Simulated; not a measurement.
# LaTl (CsCl type): how the settings move a single-point run

Question: which choices in the input matter for LaTl (CsCl type)?

Computed with an electronic-structure code (reference: DFT PBE, scalar-relativistic, plane waves, PAW, unless a step's input says otherwise).

**1. Starting point**

The structure is cubic, space group Pm-3m (No. 221). Conventional cell: a = 3.936 Å, b = 3.936 Å, c = 3.936 Å, α = 90.00°, β = 90.00°, γ = 90.00°. La (site symmetry m-3m) has 8 Tl at 3.41 Å as nearest neighbours. Around Tl (site symmetry m-3m) lie 8 La at 3.41 Å.

As a file:

```
CELL_PARAMETERS angstrom
3.93600 0.00000 0.00000
0.00000 3.93600 0.00000
0.00000 0.00000 3.93600
ATOMIC_POSITIONS crystal
La 0.00000 0.00000 0.00000
Tl 0.50000 0.50000 0.50000
```

**2. Reference**

File input.yaml:

```yaml
crystal:
  lattice:
    - [3.9359980666, 0.0, 0.0]
    - [0.0, 3.9359980666, 0.0]
    - [0.0, 0.0, 3.9359980666]
  atoms:
    - { symbol: La, position: [0.0, 0.0, 0.0] }
    - { symbol: Tl, position: [0.5, 0.5, 0.5] }
basis:
  ecutwfc: 420
  ecutrho_ratio: 4
kpoints:
  mp_grid: { grid: [8, 8, 8] }
hamiltonian:
  xc: pbe
scf:
  occupations: { method: gaussian, width: 0.05 }
output:
  forces: true
  stress: true
  eigenvalues: true
```

On the command line:

```bash
> dft run input.yaml --threads 4 --pin off --max-ram 6144MiB --backend cpu --events-out ev --progress --plain --runs-dir out
```

Excerpt of the output:

```text
[...]
Basis set: ecut = 420 eV, 1213 PW (Γ), exchange–correlation on 54×54×54 points (8 copies of the dense FFT grid, shifted against one another)
[...]
k-points: 35 of 512
[...]
SCF iter   1: F=—  HF=-17695.075676 eV  |F-HF|=—  |Δ(HF+E_count)|=         —  Δρ=1.69e-3  dr2=2.70e-3  ethr=1.77e-3  ⟨swp⟩=4.1  Hψ=2352  notcnv=0
preconditioner: auto → Resta (q_TF=auto, 2.336 Å⁻¹)  ε∞=4.7  [insulator: Δε(μ)=0.053 eV  Ē_g=11.633 eV  σ=0.050 eV  W_gap=0.55  n_scr=18 (ndim 8)  ℏωp=22.3 eV  f_vac=0.000  D(μ)=1.61/eV (n_scr^D=6)  ε∞_Penn≈4.7]
SCF iter   2: F=—  HF=-17695.074766 eV  |F-HF|=—  |Δ(HF+E_count)|=   9.10e-4  Δρ=8.92e-4  dr2=5.38e-4  ethr=1.12e-5  ⟨swp⟩=2.1  Hψ=1400  notcnv=0
[...]
SCF iter   5: F=-17695.074912 eV  HF=-17695.074912 eV  |F-HF|=5.90e-9  |Δ(HF+E_count)|=   9.16e-7  Δρ=1.29e-5  dr2=9.88e-8  ethr=1.09e-8  ⟨swp⟩=2.0  Hψ=974  notcnv=0
SCF iter   6: F=-17695.074912 eV  HF=-17695.074912 eV  |F-HF|=2.38e-9  |Δ(HF+E_count)|=   2.66e-8  Δρ=2.98e-6  dr2=8.41e-9  ethr=4.11e-10  ⟨swp⟩=3.5  Hψ=2255  notcnv=0
[...]
SCF converged after 6 iterations
Free energy (F): -17695.074912 eV
[...]
E sigma→0 (E₀):  -17695.073966 eV
[...]
Fermi energy:    11.791051 eV
[...]
  P = ⅓ Tr σ = 2.1823 GPa (21.823 kbar)
[...]
```

Run time: 0.83 s. Hardware: 4 threads of Arm Neoverse V1, shared host; peak memory 0.37 GiB.

**3. Changing settings: hubbard.sites [{species: La, l: f, u_eff: 8.0}], hubbard.double_counting amf**

input.yaml: that of step 2 with these lines changed.

```diff
@@ -15,2 +15,3 @@
   xc: pbe
+  hubbard: { sites: [{ species: La, l: f, u_eff: 8.0 }], double_counting: amf }
 scf:
@@ -20,2 +21,5 @@
   stress: true
-  eigenvalues: true
+  write_density: true
+  write_potential: true
+  elf: true
+  volumetric_format: npy
```

On the command line:

```bash
> dft run input.yaml --threads 4 --pin off --max-ram 6144MiB --backend cpu --events-out ev --progress --plain --runs-dir out
```

Log, cut to the lines that bear on the results:

```text
Warning: RAYON_NUM_THREADS=4 ignored (pool sized by the plan → 4); use --threads N
La: projections on atomic orbitals take those of the free atom [Kr 4d10] 4f0 5s2 5p6 5d1 6s2, of charge +0.00 (hamiltonian.pseudopotentials.projection_atoms); the dataset's partial waves leave at most 1.9e-5 of an orbital's norm unspanned inside its sphere
Tl: projections on atomic orbitals take those of the free atom [Xe 4f14] 5d10 6s2 6p1, of charge +0.00 (hamiltonian.pseudopotentials.projection_atoms); the dataset's partial waves leave at most 3.0e-5 of an orbital's norm unspanned inside its sphere
[...]
Pseudopotentials: kind: paw
Pseudopotential: La, paw, valence charge 11, recommended cutoff 420 eV (normal), La.paw
Pseudopotential: Tl, paw, valence charge 13, recommended cutoff 420 eV (normal), Tl.paw
Functional definition: PBE
[...]
Crystal: 2 atoms, lattice volume = 60.977 Å³
Basis set: ecut = 420 eV, 1213 PW (Γ), exchange–correlation on 54×54×54 points (8 copies of the dense FFT grid, shifted against one another)
Bands: 16, of which v1, the nominal top of the filled ones, is band 12 counted from 1 (11 counted from 0)
Symmetry: 48 space group operations
Space group: Pm-3m (ITA 221), of the structure as read, at distance tolerance 3.9e-5 Å
k-points: 35 of 512
[...]
SCF iter   1: F=—  HF=-17695.639698 eV  |F-HF|=—  |Δ(HF+E_count)|=         —  Δρ=3.70e-2  dr2=1.62e0  ethr=3.10e-3  ⟨swp⟩=4.1  Hψ=2337  notcnv=0
[...]
SCF iter   7: F=-17695.077274 eV  HF=-17695.077274 eV  |F-HF|=1.44e-8  |Δ(HF+E_count)|=   2.53e-7  Δρ=9.19e-6  dr2=3.80e-8  ethr=4.17e-10  ⟨swp⟩=10.8  Hψ=4605  notcnv=0
[...]
SCF converged after 7 iterations
Free energy (F): -17695.077274 eV
[...]
E sigma→0 (E₀):  -17695.076382 eV
Entropy (-TS):   -0.001783 eV (-0.892 meV/atom)
Fermi energy:    11.791525 eV
[...]
DFT+U double counting: amf (around mean field; hamiltonian.hubbard.double_counting)
--- Forces (eV/Å), atoms counted from 1 ---
  atom   1  La    -0.00000000     0.00000000    -0.00000000
  atom   2  Tl     0.00000000    -0.00000000    -0.00000000
[...]
--- Stress (GPa, compression-positive) ---
        2.175808       0.000000       0.000000
        0.000000       2.175808       0.000000
        0.000000       0.000000       2.175808
  P = ⅓ Tr σ = 2.1758 GPa (21.758 kbar)
--- Band table (eV; the first three rows and the last of 35) ---
  k-point 0: bands = ["-21.1528", "-4.6464", "-4.6464", "-4.6464", "0.3645", "0.3645", "0.5102", "0.5102", "0.5102", "3.8205", "11.5300", "11.5300", "13.2433", "13.2433", "13.2433", "13.3975"]
[...]
Occupation matrices written to <dir>
```

It took 1.6 s on 4 threads of Arm Neoverse V1, shared host; peak memory 0.42 GiB.

Changing the Hubbard U moves the energy by -1.2 meV/atom. The U term adds an energy of its own, so the shift says nothing about which run is better.

**4. Changing settings: xc_grid 1**

input.yaml: that of step 2 with these lines changed.

```diff
@@ -11,2 +11,3 @@
   ecutrho_ratio: 4
+  xc_grid: 1
 kpoints:
@@ -20,2 +21 @@
   stress: true
-  eigenvalues: true
```

On the command line:

```bash
> dft run input.yaml --threads 4 --pin off --max-ram 6144MiB --backend cpu --events-out ev --progress --plain --runs-dir out
```

Log, cut to the lines that bear on the results:

```text
Warning: RAYON_NUM_THREADS=4 ignored (pool sized by the plan → 4); use --threads N
[...]
Pseudopotentials: kind: paw
Pseudopotential: La, paw, valence charge 11, recommended cutoff 420 eV (normal), La.paw
Pseudopotential: Tl, paw, valence charge 13, recommended cutoff 420 eV (normal), Tl.paw
Functional definition: PBE
[...]
Crystal: 2 atoms, lattice volume = 60.977 Å³
Basis set: ecut = 420 eV, 1213 PW (Γ)
Bands: 16, of which v1, the nominal top of the filled ones, is band 12 counted from 1 (11 counted from 0)
Symmetry: 48 space group operations
Space group: Pm-3m (ITA 221), of the structure as read, at distance tolerance 3.9e-5 Å
k-points: 35 of 512
[...]
SCF iter   1: F=—  HF=-17695.075681 eV  |F-HF|=—  |Δ(HF+E_count)|=         —  Δρ=1.69e-3  dr2=2.70e-3  ethr=1.77e-3  ⟨swp⟩=4.1  Hψ=2352  notcnv=0
[...]
SCF iter   6: F=-17695.074889 eV  HF=-17695.074889 eV  |F-HF|=2.43e-9  |Δ(HF+E_count)|=   2.62e-8  Δρ=2.98e-6  dr2=8.52e-9  ethr=4.12e-10  ⟨swp⟩=3.2  Hψ=2145  notcnv=0
[...]
SCF converged after 6 iterations
Free energy (F): -17695.074889 eV
[...]
E sigma→0 (E₀):  -17695.073944 eV
Entropy (-TS):   -0.001890 eV (-0.945 meV/atom)
Fermi energy:    11.791053 eV
[...]
--- Forces (eV/Å), atoms counted from 1 ---
  atom   1  La     0.00000000    -0.00000000     0.00000000
  atom   2  Tl     0.00000000    -0.00000000     0.00000000
[...]
--- Stress (GPa, compression-positive) ---
        2.181921      -0.000000       0.000000
       -0.000000       2.181921       0.000000
        0.000000       0.000000       2.181921
  P = ⅓ Tr σ = 2.1819 GPa (21.819 kbar)
```

Run time: 0.74 s. Hardware: 4 threads of Arm Neoverse V1, shared host; peak memory 0.36 GiB.

Changing the numerical grids hardly moves the energy: 0.0 meV/atom.

**5. Changed: xc r2scan**

input.yaml: that of step 2 with these lines changed.

```diff
@@ -14,3 +14,3 @@
 hamiltonian:
-  xc: pbe
+  xc: r2scan
 scf:
@@ -20,2 +20 @@
   stress: true
-  eigenvalues: true
```

On the command line:

```bash
> dft run input.yaml --threads 4 --pin off --max-ram 6144MiB --backend cpu --events-out ev --progress --plain --runs-dir out
```

Log, cut to the lines that bear on the results:

```text
Warning: basis.ecutwfc = 420 eV is below the records' recommended 500 eV, and the density's cutoff is lower with it unless basis.ecutrho_ratio is high enough to keep the records' density cutoff: compare with a run at a higher cutoff
Warning: basis.ecutrho_ratio = 4 (ecutrho = 1680 eV) is below the records' recommended 2000 eV
Warning: RAYON_NUM_THREADS=4 ignored (pool sized by the plan → 4); use --threads N
[...]
Pseudopotentials: kind: paw
Pseudopotential: La, paw, valence charge 11, recommended cutoff 500 eV (meta_gga), La.paw
Pseudopotential: Tl, paw, valence charge 13, recommended cutoff 500 eV (meta_gga), Tl.paw
Functional definition: r2SCAN
[...]
Crystal: 2 atoms, lattice volume = 60.977 Å³
Basis set: ecut = 420 eV, 1213 PW (Γ), exchange–correlation on 108×108×108 points (64 copies of the dense FFT grid, shifted against one another)
Bands: 16, of which v1, the nominal top of the filled ones, is band 12 counted from 1 (11 counted from 0)
Symmetry: 48 space group operations
Space group: Pm-3m (ITA 221), of the structure as read, at distance tolerance 3.9e-5 Å
k-points: 35 of 512
[...]
SCF iter   1: F=—  HF=-17724.268671 eV  |F-HF|=—  |Δ(HF+E_count)|=         —  Δρ=8.97e-3  dr2=7.10e-2  dr2_τ=1.71e-2  ethr=1.77e-3  ⟨swp⟩=4.1  Hψ=2443  notcnv=0
[...]
SCF iter   7: F=-17724.324755 eV  HF=-17724.324755 eV  |F-HF|=2.96e-8  |Δ(HF+E_count)|=   1.22e-7  Δρ=6.32e-6  dr2=3.13e-8  dr2_τ=2.91e-10  ethr=3.24e-10  ⟨swp⟩=3.0  Hψ=2276  notcnv=0
[...]
SCF converged after 7 iterations
Free energy (F): -17724.324755 eV
[...]
E sigma→0 (E₀):  -17724.324042 eV
Entropy (-TS):   -0.001427 eV (-0.713 meV/atom)
Fermi energy:    11.907286 eV
[...]
--- Forces (eV/Å), atoms counted from 1 ---
  atom   1  La    -0.00000000     0.00000000    -0.00000000
  atom   2  Tl     0.00000000     0.00000000     0.00000000
[...]
--- Stress (GPa, compression-positive) ---
        1.587431       0.000000       0.000000
        0.000000       1.587431      -0.000000
        0.000000      -0.000000       1.587431
  P = ⅓ Tr σ = 1.5874 GPa (15.874 kbar)
```

It took 1.7 s on 4 threads of Arm Neoverse V1, shared host; peak memory 0.44 GiB.

After a change of functional the difference of the totals has no physical meaning; the pressure goes from 2.2 to 1.6 GPa. The cutoff is under what these potentials recommend, as the log warns, so basis error is mixed in.

**6. All runs together**

| run | ending | energy change | pressure (GPa) | gap (eV) | force (eV/Å) | cycles | time |
| --- | --- | --- | --- | --- | --- | --- | --- |
| reference | converged | 0 | 2.2 | 0.00 | 0.00 | 6 | 0.83 s |
| 1: hubbard.sites [{species: La, l: f, u_eff: 8.0}], hubbard.double_counting amf | converged | -1.2 meV/atom (U changed: no physical gain or loss) | 2.2 | 0.00 | 0.00 | 7 | 1.6 s |
| 2: xc_grid 1 | converged | 0.0 meV/atom | 2.2 | 0.00 | 0.00 | 6 | 0.74 s |
| 3: xc r2scan | converged | not comparable | 1.6 | 0.00 | 0.00 | 7 | 1.7 s |

Times don't compare one to one where runs were asked for different outputs or read a saved state (see the inputs); cycles may leave out searches for a lower state.

Residual by cycle in the longest SCF loop of each run; runs are numbered as in the table. The quantity is the density residual dr2, in eV.

| cycle | reference | run 1 | run 2 | run 3 |
| --- | --- | --- | --- | --- |
| 1 | 0.0027 | 1.62 | 0.0027 | 0.071 |
| 2 | 5.4e-4 | 0.342 | 5.4e-4 | 0.0233 |
| 3 | 3.8e-5 | 0.0122 | 3.8e-5 | 0.00152 |
| 4 | 2.6e-6 | 3.9e-4 | 2.6e-6 | 1.9e-4 |
| 5 | 9.9e-8 | 1.2e-5 | 9.9e-8 | 1.5e-5 |
| 6 | 8.4e-9 | 1.1e-6 | 8.5e-9 | 7.8e-8 |
| 7 | - | 3.8e-8 | - | 3.1e-8 |

What this shows: «xc_grid 1» leaves the energy as it was. Run 3 ran under the cutoff that the potentials recommend, as the log warns, so basis error is mixed into its values. A changed U is a change of model: its shifts are not errors of convergence.
